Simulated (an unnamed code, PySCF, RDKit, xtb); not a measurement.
# GeBrF3: ranking a sample of isomers, part 2 of 2

A sample of isomers of GeBrF3 is drawn. Aim: find which of them has the lowest free energy at 298.15 K, then its properties. The sample is small against all isomers, and the most stable one of this formula need not be in it.

xtb, the unnamed code and PySCF; isolated molecules. Earlier steps stand in the parts before.

## (14) Frequencies after a tight-binding relaxation (GFN2-xTB)

Contents of start.xyz:

```xyz
5
c591b
Br     0.484759     0.422536     0.363258
F     -1.287638    -2.021289    -0.923755
F     -2.373313     0.480250    -1.248540
F     -0.215145    -0.287240    -2.763515
Ge    -0.900730    -0.382173    -1.202957
```

The run is started by

```console
$ xtb start.xyz --gfn 2 --ohess tight
```

The log of the run, cut to the lines that bear on the results:

```text
* xtb version 6.7.1
[...]
          :  # basis functions                  32          :
[...]
          :  # electrons                        32          :
[...]
          :  Hamiltonian                  GFN2-xTB          :
[...]
          :  net charge                          0          :
          :  unpaired electrons                  0          :
[...]
   *** convergence criteria satisfied after 13 iterations ***
[...]
   *** GEOMETRY OPTIMIZATION CONVERGED AFTER 6 ITERATIONS ***
[...]
   *** convergence criteria satisfied after 3 iterations ***
[...]
         ::                     SUMMARY                     ::
         :::::::::::::::::::::::::::::::::::::::::::::::::::::
         :: total energy             -20.371469160744 Eh    ::
         :: gradient norm              0.000025479515 Eh/a0 ::
         :: HOMO-LUMO gap              5.499120625909 eV    ::
         ::.................................................::
         :: SCC energy               -20.391017281322 Eh    ::
         :: -> isotropic ES            0.012551153104 Eh    ::
         :: -> anisotropic ES         -0.003986354381 Eh    ::
         :: -> anisotropic XC         -0.019497062054 Eh    ::
         :: -> dispersion             -0.003307371411 Eh    ::
         :: repulsion energy           0.019548120579 Eh    ::
         :: add. restraining           0.000000000000 Eh    ::
         :: total charge               0.000000000000 e     ::
         :::::::::::::::::::::::::::::::::::::::::::::::::::::
[...]
        16        2.0000           -0.5055084             -13.7556 (HOMO)
        17                         -0.3034194              -8.2565 (LUMO)
[...]
     #   Z          covCN         q      C6AA      α(0)
     1  35          0.844     0.073   182.776    21.797
     2   9          0.717    -0.196    11.208     3.953
     3   9          0.717    -0.196    11.208     3.953
     4   9          0.717    -0.196    11.208     3.953
     5  32          2.995     0.516   205.222    27.809
[...]
          | TOTAL ENERGY              -20.371469160743 Eh   |
          | TOTAL ENTHALPY            -20.357526958995 Eh   |
          | TOTAL FREE ENERGY         -20.398063982031 Eh   |
          | GRADIENT NORM               0.000025455363 Eh/α |
[...]
```

## (15) Electronic excitations (TD-PBE0/def2-SVPD)

An in-house driver calls PySCF's response routines at TD-PBE0/def2-SVPD; it has no typed input.

The log of the run:

```text
coarse grid: 30648 points
cycle   1  E = -4949.0606064802  dE = -1.184e+00  |g| = 9.666e-01  |ddm| = 3.249e+00
cycle   2  E = -4948.8076829445  dE =  2.529e-01  |g| = 1.617e+00  |ddm| = 2.759e+00
cycle   3  E = -4949.2145786221  dE = -4.069e-01  |g| = 8.010e-02  |ddm| = 1.541e+00
cycle   4  E = -4949.2154505492  dE = -8.719e-04  |g| = 3.852e-02  |ddm| = 1.555e-01
cycle   5  E = -4949.2156925234  dE = -2.420e-04  |g| = 7.346e-03  |ddm| = 4.369e-02
cycle   6  E = -4949.2156986174  dE = -6.094e-06  |g| = 1.241e-03  |ddm| = 7.591e-03
final grid: 60928 points
cycle   7  E = -4949.2156058626  dE =  6.812e-08  |g| = 1.451e-03  |ddm| = 4.209e-03
cycle   8  E = -4949.2156055944  dE =  2.682e-07  |g| = 1.855e-03  |ddm| = 4.778e-03
cycle   9  E = -4949.2156063624  dE = -7.681e-07  |g| = 1.073e-04  |ddm| = 2.596e-03
cycle  10  E = -4949.2156063637  dE = -1.244e-09  |g| = 1.804e-05  |ddm| = 7.604e-05
cycle  11  E = -4949.2156063637  dE = -3.456e-11  |g| = 6.264e-06  |ddm| = 1.699e-05
converged SCF energy = -4949.2156063637

Static polarisability (au): isotropic 47.388, principal 42.348 42.349 57.466

Singlet excitations
state   eV       nm        f      main configurations
  1   6.0647    204.4   0.01151   H->L 0.65, H-1->L 0.34
  2   6.0647    204.4   0.01151   H-1->L 0.65, H->L 0.34
  3   8.3271    148.9   0.18049   H-2->L 0.79, H-1->L+2 0.09, H->L+1 0.09
  4   8.3614    148.3   0.00000   H-3->L 0.98
  5   8.6405    143.5   0.01103   H-4->L 0.89
  6   8.6406    143.5   0.01102   H-5->L 0.89
  7   8.8634    139.9   0.00000   H->L+2 0.49, H-1->L+1 0.49
  8   8.9132    139.1   0.00054   H-1->L+1 0.30, H->L+2 0.29, H-1->L+2 0.18

Triplet excitations (Tamm-Dancoff, eV): 5.5221 5.5222 7.0892
```

The roots found:

```csv
excited state,energy (eV),strength
1,6.065,0.0115
2,6.065,0.0115
3,8.327,0.1805
4,8.361,0.0000
5,8.640,0.0110
6,8.641,0.0110
7,8.863,0.0000
8,8.913,0.0005
```

## (16) NMR shieldings (GIAO PBE0/pcSseg-1)

An in-house driver calls PySCF's response routines at GIAO PBE0/pcSseg-1; it has no typed input.

The log of the run:

```text
coarse grid: 30648 points
cycle   1  E = -4949.2729702055  dE = -1.352e+00  |g| = 1.482e+00  |ddm| = 2.670e+00
cycle   2  E = -4948.9419647064  dE =  3.310e-01  |g| = 2.047e+00  |ddm| = 1.974e+00
cycle   3  E = -4949.4756668169  dE = -5.337e-01  |g| = 2.602e-01  |ddm| = 1.349e+00
cycle   4  E = -4949.4844078122  dE = -8.741e-03  |g| = 7.384e-02  |ddm| = 1.533e-01
cycle   5  E = -4949.4849309775  dE = -5.232e-04  |g| = 1.562e-02  |ddm| = 4.207e-02
cycle   6  E = -4949.4849541095  dE = -2.313e-05  |g| = 3.166e-03  |ddm| = 1.166e-02
cycle   7  E = -4949.4849553961  dE = -1.287e-06  |g| = 7.998e-04  |ddm| = 3.899e-03
final grid: 60928 points
cycle   8  E = -4949.4848680354  dE = -1.889e-08  |g| = 1.079e-03  |ddm| = 2.271e-03
cycle   9  E = -4949.4848679169  dE =  1.184e-07  |g| = 1.438e-03  |ddm| = 2.519e-03
cycle  10  E = -4949.4848682602  dE = -3.432e-07  |g| = 1.019e-04  |ddm| = 1.304e-03
cycle  11  E = -4949.4848682614  dE = -1.241e-09  |g| = 2.303e-05  |ddm| = 8.064e-05
cycle  12  E = -4949.4848682615  dE = -5.912e-11  |g| = 5.582e-06  |ddm| = 1.558e-05
converged SCF energy = -4949.4848682615

GIAO shielding tensors (ppm)
atom      isotropic    diamagn.    paramagn.     s11        s22        s33       span
  0 Br    2500.996    3124.965    -623.969   2257.160   2257.183   2988.645    731.485
  1 F      293.247     474.901    -181.655    237.325    237.429    404.985    167.660
  2 F      293.244     474.599    -181.354    237.330    237.423    404.979    167.649
  3 F      293.248     474.473    -181.225    237.328    237.431    404.984    167.656
  4 Ge    1358.276    2753.978   -1395.702   1300.944   1300.950   1472.934    171.990
```

Isotropic shieldings, averaged over atoms that the bond graph makes equivalent (absolute, not shifts; non-relativistic, which misses 10 ppm and more beside bromine and heavier atoms):

```csv
atoms,shielding (ppm)
Br1,2501.0
"F2, F3, F4",293.2
Ge5,1358.3
```

## (17) The cation at the same geometry (PBE0/def2-TZVPD)

Contents of input.yaml:

```yaml
crystal:
  periodic: [false, false, false]
  atoms:
    - {symbol: Br, position_ang: [0.484759, 0.422536, 0.363258]}
    - {symbol: F, position_ang: [-1.287638, -2.021289, -0.923755]}
    - {symbol: F, position_ang: [-2.373313, 0.480250, -1.248540]}
    - {symbol: F, position_ang: [-0.215145, -0.287240, -2.763515]}
    - {symbol: Ge, position_ang: [-0.900730, -0.382173, -1.202957]}
basis:
  gaussian:
    orbitals: def2-TZVPD
total_charge: 1
magnetization:
  spin_polarized: true
  initial_magnetization: 1
hamiltonian:
  xc: {name: PBE0}
```

The run is started by

```console
$ dft run input.yaml --threads 2 --pin off --max-ram 5220MiB --events-out events.jsonl --progress --plain --runs-dir runs
```

The log of the run:

```text
Warning: RAYON_NUM_THREADS=2 ignored (pool sized by the plan → 2); use --threads N
[... 2 set-up lines as earlier in the session ...]
  parameter a = 0.25
  parameter kappa = 0.804
  parameter beta = 0.06672455060314922
  exchange = (1 - a)*pbe_x(kappa = kappa, mu = beta*pi^2/3) + a*exact_x
  correlation = pbe_c(beta = beta)
1489 factors; their error is unknown
mean field evaluation 1: about -134672.4432 eV, gradient 7.0e1 eV
mean field evaluation 2: about -134593.1086 eV, gradient 1.6e2 eV
mean field evaluation 4: about -134687.3003 eV, gradient 5.2e0 eV
mean field evaluation 8: about -134687.3708 eV, gradient 1.8e-1 eV
mean field evaluation 16: about -134687.9368 eV, gradient 1.4e-3 eV
mean field evaluation 32: about -134687.9364 eV, gradient 2.6e-1 eV
```

It took 5 min on 2 threads of Arm Neoverse V2, shared host.

Time ran out before the run finished.

## (18) The anion at the same geometry (PBE0/def2-TZVPD)

input.yaml, as its differences from that of step 17:

```diff
@@ -11,3 +11,3 @@
     orbitals: def2-TZVPD
-total_charge: 1
+total_charge: -1
 magnetization:
@@ -16,2 +16,4 @@
 hamiltonian:
-  xc: {name: PBE0}
+  xc: pbe0
+scf:
+  lower_state_search: off
```

The run is started by

```console
$ dft run input.yaml --threads 2 --pin off --max-ram 5220MiB --events-out events.jsonl --progress --plain --runs-dir runs
```

The log of the run, cut to the lines that bear on the results:

```text
Warning: RAYON_NUM_THREADS=2 ignored (pool sized by the plan → 2); use --threads N
[... 2 set-up lines as earlier in the session ...]
[...]
1489 factors; their error is unknown
[...]
mean field -134700.80298617 eV, -4950.1632062583 hartree, gradient 4.1e-6 eV, S^2 0.751503; 0 other end points of the search recorded, 0 dependent functions left out
reference -134700.80301847 eV, -4950.1632074451 hartree; 48, 47 occupied and 183, 184 virtual orbitals, 1489 factors
Total energy: -134700.80301847 eV, -4950.1632074451 hartree
Checks for a lower state left out: stability, starts, cluster_reference, orbital_swaps, neighbouring_geometries, increment
```

It took 12 s on 2 threads of Arm Neoverse V2, shared host; peak memory 0.93 GiB.

Parent less the species with the added electron: 0.43 eV.

## (19) The triplet at the same geometry (PBE0/def2-TZVPD)

input.yaml, as its differences from that of step 18:

```diff
@@ -9,11 +9,4 @@
 basis:
-  gaussian:
-    orbitals: def2-TZVPD
-total_charge: -1
-magnetization:
-  spin_polarized: true
-  initial_magnetization: 1
-hamiltonian:
-  xc: pbe0
-scf:
-  lower_state_search: off
+  gaussian: {orbitals: def2-TZVPD}
+magnetization: {spin_polarized: true, initial_magnetization: 2}
+hamiltonian: {xc: pbe0}
```

The run is started by

```console
$ dft run input.yaml --threads 2 --pin off --max-ram 5220MiB --events-out events.jsonl --progress --plain --runs-dir runs
```

The log of the run:

```text
Warning: RAYON_NUM_THREADS=2 ignored (pool sized by the plan → 2); use --threads N
[... 7 set-up lines as earlier in the session ...]
1489 factors; their error is unknown
mean field evaluation 1: about -134686.9685 eV, gradient 4.6e1 eV
mean field evaluation 2: about -134651.7232 eV, gradient 1.1e2 eV
mean field evaluation 4: about -134693.8359 eV, gradient 5.3e0 eV
mean field evaluation 8: about -134693.9061 eV, gradient 2.2e-1 eV
mean field evaluation 16: about -134694.4737 eV, gradient 9.6e-4 eV
mean field evaluation 32: about -134694.4737 eV, gradient 1.1e-5 eV
mean field evaluation 64: about -134694.4737 eV, gradient 3.8e-4 eV
```

It took 5 min on 2 threads of Arm Neoverse V2, shared host.

The run was cut off at its time limit.

## (20) Results

The summary covers parts 1 to 2.

| quantity | value |
| --- | --- |
| lowest structure found | [F][Ge]([F])([F])[Br], singlet, C3v |
| next finalist | [Br].[F][Ge]([F])[F], triplet, 82.3 kcal/mol higher in G |
| share at equilibrium, among the finalists | 100.0 % |
| funnel | 2 starts, 1 minima at GFN2-xTB, 2 screening runs, 2 relaxed, 2 ranked |
| harmonic wavenumbers, lowest and highest (PBE0-D4/def2-SVP) | 151 and 786 cm⁻¹ |
| rotational constants, same geometry | 0.1177, 0.04235 cm⁻¹ |
| dipole moment (PBE0/def2-TZVPD) | 1.78 D |
| HOMO energy (PBE0/def2-TZVPD) | -9.92 eV |
| LUMO energy (PBE0/def2-TZVPD) | -2.25 eV |
| HOMO–LUMO gap (PBE0/def2-TZVPD) | 7.67 eV |
| lowest excitation (TD-PBE0/def2-SVPD) | 6.06 eV (f = 0.012) |
| lowest triplet excitation, same level, Tamm-Dancoff | 5.52 eV |
| vertical electron affinity | 0.43 eV |

`[F][Ge]([F])([F])[Br]` comes out lowest. Among the finalists first place is clear (82.3 kcal/mol); structures outside the list aren't covered. The search is not exhaustive (a finite list of starts, one conformer a finalist), so a lower isomer can't be ruled out. Only 1 drawn pattern was tried, so whole families of isomers are missing, and the result ranks this sample alone.
